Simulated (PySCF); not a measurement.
# C₁₄H₁₂N₂, a rigid stack of rings: interaction energy, part 2 of 3

PySCF 2.14.0. Atoms count from 0, parts from 1. Earlier steps stand in the parts before.

## (4) Counterpoise and decomposition: parallel, height 3.6, slip 0 Å, twist 30°

The job: settings as JSON, then the geometry in Å.

```
{"job": {"kind": "inter", "xc": "PBE0", "basis": "def2-SVP", "disp": "d3bj"}, "charge": 0, "multiplicity": 1, "parts": [{"atoms": "0-9", "charge": 0, "multiplicity": 1}, {"atoms": "10-27", "charge": 0, "multiplicity": 1}]}
C      1.208483     0.691517    -0.000961
C      1.209975    -0.689068     0.000807
C     -0.034839    -1.317425     0.000046
N     -1.172220    -0.650464    -0.000790
N     -1.173747     0.648108     0.000622
C     -0.037652     1.317333     0.000276
H      2.123161     1.265337    -0.004019
H      2.125777    -1.260908     0.002716
H     -0.128417    -2.394394     0.000012
H     -0.132681     2.394200     0.002110
C      2.312723     1.335554     3.600069
C      2.186210    -0.050286     3.599617
C      0.829258    -0.379948     3.600185
C      0.303065    -1.657662     3.599399
C     -1.028965    -2.045829     3.600028
C     -2.166740    -1.250898     3.601023
C     -2.286178     0.131831     3.599868
C     -1.284012     1.091193     3.598574
C      0.085539     0.907697     3.600494
C      1.049100     1.918348     3.600743
H      3.244762     1.873868     3.599093
H      2.995609    -0.757297     3.598425
H      1.033413    -2.459927     3.598190
H     -1.207004    -3.114425     3.599746
H     -3.105767    -1.793063     3.602224
H     -3.300505     0.511997     3.600294
H     -1.614243     2.124618     3.596600
H      0.842301     2.972943     3.601955
```

With the program's defaults for keys left out, this is: PBE0-D3(BJ)/def2-SVP interaction energy, counterpoise and uncorrected, gas phase.

The log of the run:

```text
part 1, own basis, geometry of the cluster: E = -263.7837833054 (as before)

part 2, own basis, geometry of the cluster
coarse grid: 15824 points
cycle   1  E = -385.0004033572  dE =  1.878e+00  |g| = 3.716e-01  |ddm| = 5.505e+00
cycle   2  E = -384.9749909840  dE =  2.541e-02  |g| = 4.732e-01  |ddm| = 1.241e+00
cycle   3  E = -385.0325051735  dE = -5.751e-02  |g| = 1.846e-01  |ddm| = 7.937e-01
cycle   4  E = -385.0435635931  dE = -1.106e-02  |g| = 3.383e-02  |ddm| = 2.730e-01
cycle   5  E = -385.0438725853  dE = -3.090e-04  |g| = 1.379e-02  |ddm| = 6.048e-02
cycle   6  E = -385.0439200613  dE = -4.748e-05  |g| = 2.999e-03  |ddm| = 1.779e-02
cycle   7  E = -385.0439222902  dE = -2.229e-06  |g| = 5.672e-04  |ddm| = 3.952e-03
final grid: 155056 points
cycle   8  E = -385.1018859599  dE = -3.435e-05  |g| = 7.123e-03  |ddm| = 5.610e-02
cycle   9  E = -385.1018851902  dE =  7.697e-07  |g| = 7.467e-03  |ddm| = 2.172e-02
cycle  10  E = -385.1019004026  dE = -1.521e-05  |g| = 1.484e-03  |ddm| = 1.245e-02
cycle  11  E = -385.1019009834  dE = -5.808e-07  |g| = 3.032e-04  |ddm| = 2.117e-03
cycle  12  E = -385.1019010018  dE = -1.842e-08  |g| = 1.836e-04  |ddm| = 6.063e-04
cycle  13  E = -385.1019010125  dE = -1.069e-08  |g| = 3.069e-05  |ddm| = 2.618e-04
cycle  14  E = -385.1019010127  dE = -2.046e-10  |g| = 1.691e-05  |ddm| = 5.616e-05
converged SCF energy = -385.1019010127

part 1, own basis, relaxed alone: E = -263.7837820646 (as before)

part 2, own basis, relaxed alone: E = -385.1018866662 (as before)

cluster
final grid: 243360 points
cycle   1  E = -648.8877820435  dE = -2.984e-03  |g| = 4.385e-02  |ddm| = 5.672e-01
cycle   2  E = -648.8851611443  dE =  2.621e-03  |g| = 9.897e-02  |ddm| = 2.112e-01
cycle   3  E = -648.8884652519  dE = -3.304e-03  |g| = 1.056e-02  |ddm| = 1.354e-01
cycle   4  E = -648.8884915280  dE = -2.628e-05  |g| = 3.902e-03  |ddm| = 1.658e-02
cycle   5  E = -648.8884957827  dE = -4.255e-06  |g| = 9.822e-04  |ddm| = 6.012e-03
cycle   6  E = -648.8884960312  dE = -2.486e-07  |g| = 4.860e-04  |ddm| = 1.981e-03
cycle   7  E = -648.8884960947  dE = -6.343e-08  |g| = 1.420e-04  |ddm| = 8.043e-04
cycle   8  E = -648.8884961002  dE = -5.585e-09  |g| = 4.440e-05  |ddm| = 2.282e-04
cycle   9  E = -648.8884961008  dE = -5.334e-10  |g| = 1.593e-05  |ddm| = 7.113e-05
converged SCF energy = -648.8884961008

part 1 in the basis of the cluster
final grid: 243360 points
cycle   1  E = -263.7850722673  dE = -1.287e-03  |g| = 4.418e-03  |ddm| = 3.939e-01
cycle   2  E = -263.7850811473  dE = -8.880e-06  |g| = 3.235e-03  |ddm| = 2.014e-02
cycle   3  E = -263.7850828902  dE = -1.743e-06  |g| = 1.969e-03  |ddm| = 5.667e-03
cycle   4  E = -263.7850837601  dE = -8.700e-07  |g| = 7.040e-04  |ddm| = 2.482e-03
cycle   5  E = -263.7850838909  dE = -1.308e-07  |g| = 5.814e-05  |ddm| = 7.401e-04
cycle   6  E = -263.7850838917  dE = -7.431e-10  |g| = 1.834e-05  |ddm| = 7.637e-05
converged SCF energy = -263.7850838917

part 2 in the basis of the cluster
final grid: 243360 points
cycle   1  E = -385.1028562150  dE = -9.460e-04  |g| = 3.088e-03  |ddm| = 2.345e-01
cycle   2  E = -385.1028622072  dE = -5.992e-06  |g| = 1.916e-03  |ddm| = 1.266e-02
cycle   3  E = -385.1028626678  dE = -4.606e-07  |g| = 1.442e-03  |ddm| = 4.827e-03
cycle   4  E = -385.1028631801  dE = -5.123e-07  |g| = 6.757e-04  |ddm| = 2.581e-03
cycle   5  E = -385.1028633244  dE = -1.443e-07  |g| = 1.431e-04  |ddm| = 1.015e-03
cycle   6  E = -385.1028633301  dE = -5.736e-09  |g| = 1.668e-05  |ddm| = 2.080e-04
cycle   7  E = -385.1028633302  dE = -6.401e-11  |g| = 6.604e-06  |ddm| = 3.045e-05
converged SCF energy = -385.1028633302

Interaction energy (kcal/mol)
  counterpoise       -5.481
  uncorrected        -6.893
  dispersion part    -5.136
  deformation        -0.010
  binding            -5.490

Decomposition of the uncorrected value (kcal/mol)
  electrostatic      -0.804
  Pauli               1.367
  orbital            -2.321
  dispersion         -5.136

Charge of each part in the cluster: -0.011 0.011
```

Run time: 5.2 min. Hardware: 1 thread of AMD EPYC, shared host; peak memory 1.1 GiB.

Counterpoise interaction energy: -5.48 kcal/mol.

## (5) Interaction energy: parallel, height 3.6, slip 0 Å, twist 60°

The job: settings as JSON, then the geometry in Å.

```
{"job": {"kind": "inter", "xc": "PBE0", "basis": "def2-SVP", "disp": "d3bj"}, "charge": 0, "multiplicity": 1, "parts": [{"atoms": "0-9", "charge": 0, "multiplicity": 1}, {"atoms": "10-27", "charge": 0, "multiplicity": 1}]}
C      1.208483     0.691517    -0.000961
C      1.209975    -0.689068     0.000807
C     -0.034839    -1.317425     0.000046
N     -1.172220    -0.650464    -0.000790
N     -1.173747     0.648108     0.000622
C     -0.037652     1.317333     0.000276
H      2.123161     1.265337    -0.004019
H      2.125777    -1.260908     0.002716
H     -0.128417    -2.394394     0.000012
H     -0.132681     2.394200     0.002110
C      1.335100     2.312985     3.600069
C      1.918457     1.049556     3.599617
C      0.908132     0.085585     3.600185
C      1.091293    -1.284045     3.599399
C      0.131805    -2.286223     3.600028
C     -1.251002    -2.166680     3.601023
C     -2.045804    -1.028920     3.599868
C     -1.657583     0.302995     3.598574
C     -0.379770     0.828858     3.600494
C     -0.050627     2.185888     3.600743
H      1.873112     3.245198     3.599093
H      2.972922     0.841966     3.598425
H      2.124926    -1.613653     3.598190
H      0.511916    -3.300673     3.599746
H     -1.793141    -3.105721     3.602224
H     -3.114319    -1.206850     3.600294
H     -2.460284     1.032851     3.596600
H     -0.757017     2.995795     3.601955
```

Method: PBE0-D3(BJ)/def2-SVP interaction energy, counterpoise and uncorrected, gas phase.

The log of the run:

```text
part 1, own basis, geometry of the cluster: E = -263.7837833054 (as before)

part 2, own basis, geometry of the cluster
coarse grid: 15824 points
cycle   1  E = -385.0004044750  dE =  1.878e+00  |g| = 3.716e-01  |ddm| = 5.505e+00
cycle   2  E = -384.9749919759  dE =  2.541e-02  |g| = 4.732e-01  |ddm| = 1.241e+00
cycle   3  E = -385.0325060101  dE = -5.751e-02  |g| = 1.846e-01  |ddm| = 7.937e-01
cycle   4  E = -385.0435644392  dE = -1.106e-02  |g| = 3.383e-02  |ddm| = 2.730e-01
cycle   5  E = -385.0438734301  dE = -3.090e-04  |g| = 1.379e-02  |ddm| = 6.048e-02
cycle   6  E = -385.0439209063  dE = -4.748e-05  |g| = 2.999e-03  |ddm| = 1.779e-02
cycle   7  E = -385.0439231352  dE = -2.229e-06  |g| = 5.674e-04  |ddm| = 3.952e-03
final grid: 155056 points
cycle   8  E = -385.1018860209  dE = -3.436e-05  |g| = 7.122e-03  |ddm| = 5.609e-02
cycle   9  E = -385.1018852589  dE =  7.620e-07  |g| = 7.463e-03  |ddm| = 2.171e-02
cycle  10  E = -385.1019004588  dE = -1.520e-05  |g| = 1.482e-03  |ddm| = 1.245e-02
cycle  11  E = -385.1019010376  dE = -5.788e-07  |g| = 3.032e-04  |ddm| = 2.114e-03
cycle  12  E = -385.1019010560  dE = -1.840e-08  |g| = 1.836e-04  |ddm| = 6.059e-04
cycle  13  E = -385.1019010667  dE = -1.069e-08  |g| = 3.063e-05  |ddm| = 2.618e-04
cycle  14  E = -385.1019010669  dE = -2.084e-10  |g| = 1.681e-05  |ddm| = 5.595e-05
converged SCF energy = -385.1019010669

part 1, own basis, relaxed alone: E = -263.7837820646 (as before)

part 2, own basis, relaxed alone: E = -385.1018866662 (as before)

cluster
final grid: 243360 points
cycle   1  E = -648.8879652846  dE = -3.069e-03  |g| = 3.915e-02  |ddm| = 6.209e-01
cycle   2  E = -648.8863902318  dE =  1.575e-03  |g| = 8.026e-02  |ddm| = 1.892e-01
cycle   3  E = -648.8884932295  dE = -2.103e-03  |g| = 9.556e-03  |ddm| = 1.147e-01
cycle   4  E = -648.8885140860  dE = -2.086e-05  |g| = 4.162e-03  |ddm| = 1.614e-02
cycle   5  E = -648.8885192470  dE = -5.161e-06  |g| = 9.471e-04  |ddm| = 6.283e-03
cycle   6  E = -648.8885194646  dE = -2.176e-07  |g| = 5.482e-04  |ddm| = 2.035e-03
cycle   7  E = -648.8885195458  dE = -8.125e-08  |g| = 1.643e-04  |ddm| = 8.822e-04
cycle   8  E = -648.8885195534  dE = -7.541e-09  |g| = 3.429e-05  |ddm| = 2.428e-04
cycle   9  E = -648.8885195537  dE = -3.088e-10  |g| = 1.471e-05  |ddm| = 5.877e-05
converged SCF energy = -648.8885195537

part 1 in the basis of the cluster
final grid: 243360 points
cycle   1  E = -263.7850583761  dE = -1.271e-03  |g| = 4.359e-03  |ddm| = 4.184e-01
cycle   2  E = -263.7850669872  dE = -8.611e-06  |g| = 3.175e-03  |ddm| = 2.192e-02
cycle   3  E = -263.7850686539  dE = -1.667e-06  |g| = 1.948e-03  |ddm| = 5.642e-03
cycle   4  E = -263.7850695088  dE = -8.549e-07  |g| = 6.886e-04  |ddm| = 2.458e-03
cycle   5  E = -263.7850696339  dE = -1.251e-07  |g| = 5.698e-05  |ddm| = 7.322e-04
cycle   6  E = -263.7850696346  dE = -7.047e-10  |g| = 1.910e-05  |ddm| = 7.694e-05
converged SCF energy = -263.7850696346

part 2 in the basis of the cluster
final grid: 243360 points
cycle   1  E = -385.1028960895  dE = -9.837e-04  |g| = 3.128e-03  |ddm| = 2.998e-01
cycle   2  E = -385.1029023753  dE = -6.286e-06  |g| = 1.838e-03  |ddm| = 1.416e-02
cycle   3  E = -385.1029028963  dE = -5.210e-07  |g| = 1.275e-03  |ddm| = 4.654e-03
cycle   4  E = -385.1029032555  dE = -3.592e-07  |g| = 6.499e-04  |ddm| = 2.382e-03
cycle   5  E = -385.1029033870  dE = -1.315e-07  |g| = 1.467e-04  |ddm| = 9.669e-04
cycle   6  E = -385.1029033933  dE = -6.325e-09  |g| = 1.805e-05  |ddm| = 2.138e-04
cycle   7  E = -385.1029033934  dE = -7.708e-11  |g| = 6.882e-06  |ddm| = 3.195e-05
converged SCF energy = -385.1029033934

Interaction energy (kcal/mol)
  counterpoise       -5.496
  uncorrected        -6.922
  dispersion part    -5.153
  deformation        -0.010
  binding            -5.506

Decomposition of the uncorrected value (kcal/mol)
  electrostatic      -0.876
  Pauli               1.380
  orbital            -2.274
  dispersion         -5.153

Charge of each part in the cluster: -0.011 0.011
```

Wall time 4.7 min (1 thread of AMD EPYC, shared host); peak memory 1.1 GiB.

Counterpoise interaction energy: -5.50 kcal/mol.

## (6) Interaction energy: parallel, height 3.6, slip 1.5 Å, twist 90°

The job: settings as JSON, then the geometry in Å.

```
{"job": {"kind": "inter", "xc": "PBE0", "basis": "def2-SVP", "disp": "d3bj"}, "charge": 0, "multiplicity": 1, "parts": [{"atoms": "0-9", "charge": 0, "multiplicity": 1}, {"atoms": "10-27", "charge": 0, "multiplicity": 1}]}
C      1.208483     0.691517    -0.000961
C      1.209975    -0.689068     0.000807
C     -0.034839    -1.317425     0.000046
N     -1.172220    -0.650464    -0.000790
N     -1.173747     0.648108     0.000622
C     -0.037652     1.317333     0.000276
H      2.123161     1.265337    -0.004019
H      2.125777    -1.260908     0.002716
H     -0.128417    -2.394394     0.000012
H     -0.132681     2.394200     0.002110
C      1.499738     2.670654     3.600069
C      2.636654     1.868171     3.599617
C      2.243673     0.528184     3.600185
C      3.087110    -0.566369     3.599399
C      2.757257    -1.914025     3.600028
C      1.499940    -2.501901     3.601023
C      0.242742    -1.913973     3.599868
C     -0.087007    -0.566390     3.598574
C      0.756680     0.527927     3.600494
C      0.363212     1.867722     3.600743
H      1.499564     3.746980     3.599093
H      3.653643     2.215625     3.598425
H      4.147066    -0.335001     3.598190
H      3.593669    -2.602509     3.599746
H      1.499954    -3.586204     3.602224
H     -0.593654    -2.602322     3.600294
H     -1.147094    -0.335666     3.596600
H     -0.653494     2.215926     3.601955
```

Level: PBE0-D3(BJ)/def2-SVP interaction energy, counterpoise and uncorrected, gas phase.

The log of the run:

```text
part 1, own basis, geometry of the cluster: E = -263.7837833054 (as before)

part 2, own basis, geometry of the cluster
coarse grid: 15824 points
cycle   1  E = -384.9998419163  dE =  1.877e+00  |g| = 3.720e-01  |ddm| = 5.505e+00
cycle   2  E = -384.9741740016  dE =  2.567e-02  |g| = 4.743e-01  |ddm| = 1.247e+00
cycle   3  E = -385.0319746124  dE = -5.780e-02  |g| = 1.851e-01  |ddm| = 7.956e-01
cycle   4  E = -385.0430842718  dE = -1.111e-02  |g| = 3.383e-02  |ddm| = 2.735e-01
cycle   5  E = -385.0433925838  dE = -3.083e-04  |g| = 1.388e-02  |ddm| = 6.047e-02
cycle   6  E = -385.0434407924  dE = -4.821e-05  |g| = 3.004e-03  |ddm| = 1.789e-02
cycle   7  E = -385.0434430290  dE = -2.237e-06  |g| = 5.818e-04  |ddm| = 3.988e-03
final grid: 155056 points
cycle   8  E = -385.1018550652  dE = -3.820e-05  |g| = 7.193e-03  |ddm| = 6.592e-02
cycle   9  E = -385.1018547634  dE =  3.018e-07  |g| = 7.440e-03  |ddm| = 2.121e-02
cycle  10  E = -385.1018696944  dE = -1.493e-05  |g| = 1.542e-03  |ddm| = 1.208e-02
cycle  11  E = -385.1018703326  dE = -6.382e-07  |g| = 4.129e-04  |ddm| = 2.279e-03
cycle  12  E = -385.1018703794  dE = -4.681e-08  |g| = 1.830e-04  |ddm| = 7.535e-04
cycle  13  E = -385.1018703892  dE = -9.861e-09  |g| = 3.008e-05  |ddm| = 2.456e-04
cycle  14  E = -385.1018703894  dE = -1.729e-10  |g| = 1.738e-05  |ddm| = 6.386e-05
converged SCF energy = -385.1018703894

part 1, own basis, relaxed alone: E = -263.7837820646 (as before)

part 2, own basis, relaxed alone: E = -385.1018866662 (as before)

cluster
final grid: 243360 points
cycle   1  E = -648.8886050507  dE = -2.233e-03  |g| = 3.015e-02  |ddm| = 4.700e-01
cycle   2  E = -648.8880038527  dE =  6.012e-04  |g| = 5.450e-02  |ddm| = 1.262e-01
cycle   3  E = -648.8888890957  dE = -8.852e-04  |g| = 4.333e-03  |ddm| = 7.380e-02
cycle   4  E = -648.8888934135  dE = -4.318e-06  |g| = 1.526e-03  |ddm| = 8.122e-03
cycle   5  E = -648.8888938882  dE = -4.747e-07  |g| = 8.959e-04  |ddm| = 3.009e-03
cycle   6  E = -648.8888941346  dE = -2.464e-07  |g| = 2.867e-04  |ddm| = 1.466e-03
cycle   7  E = -648.8888941584  dE = -2.379e-08  |g| = 8.362e-05  |ddm| = 4.401e-04
cycle   8  E = -648.8888941606  dE = -2.222e-09  |g| = 3.069e-05  |ddm| = 1.478e-04
cycle   9  E = -648.8888941610  dE = -3.906e-10  |g| = 1.398e-05  |ddm| = 6.279e-05
converged SCF energy = -648.8888941610

part 1 in the basis of the cluster
final grid: 243360 points
cycle   1  E = -263.7846537439  dE = -8.676e-04  |g| = 3.067e-03  |ddm| = 3.028e-01
cycle   2  E = -263.7846592532  dE = -5.509e-06  |g| = 1.709e-03  |ddm| = 1.307e-02
cycle   3  E = -263.7846598189  dE = -5.657e-07  |g| = 9.527e-04  |ddm| = 3.010e-03
cycle   4  E = -263.7846599753  dE = -1.564e-07  |g| = 5.474e-04  |ddm| = 1.421e-03
cycle   5  E = -263.7846600528  dE = -7.749e-08  |g| = 3.362e-05  |ddm| = 5.427e-04
cycle   6  E = -263.7846600530  dE = -2.566e-10  |g| = 1.226e-05  |ddm| = 5.112e-05
converged SCF energy = -263.7846600530

part 2 in the basis of the cluster
final grid: 243360 points
cycle   1  E = -385.1027810460  dE = -9.134e-04  |g| = 3.112e-03  |ddm| = 2.584e-01
cycle   2  E = -385.1027872940  dE = -6.248e-06  |g| = 1.842e-03  |ddm| = 1.527e-02
cycle   3  E = -385.1027878015  dE = -5.075e-07  |g| = 1.298e-03  |ddm| = 4.770e-03
cycle   4  E = -385.1027881804  dE = -3.789e-07  |g| = 6.638e-04  |ddm| = 2.425e-03
cycle   5  E = -385.1027883188  dE = -1.384e-07  |g| = 1.428e-04  |ddm| = 9.899e-04
cycle   6  E = -385.1027883247  dE = -5.953e-09  |g| = 2.015e-05  |ddm| = 2.145e-04
cycle   7  E = -385.1027883248  dE = -9.766e-11  |g| = 7.743e-06  |ddm| = 3.556e-05
converged SCF energy = -385.1027883248

Interaction energy (kcal/mol)
  counterpoise       -5.582
  uncorrected        -6.708
  dispersion part    -4.675
  deformation         0.009
  binding            -5.573

Decomposition of the uncorrected value (kcal/mol)
  electrostatic      -1.522
  Pauli               1.071
  orbital            -1.583
  dispersion         -4.675

Charge of each part in the cluster: -0.004 0.004
```

Wall time 5.1 min (1 thread of AMD EPYC, shared host); peak memory 1.1 GiB.

In short: -5.58 kcal/mol with counterpoise, basis-set superposition error 1.13.

(Part 2 of 3 ends here.)
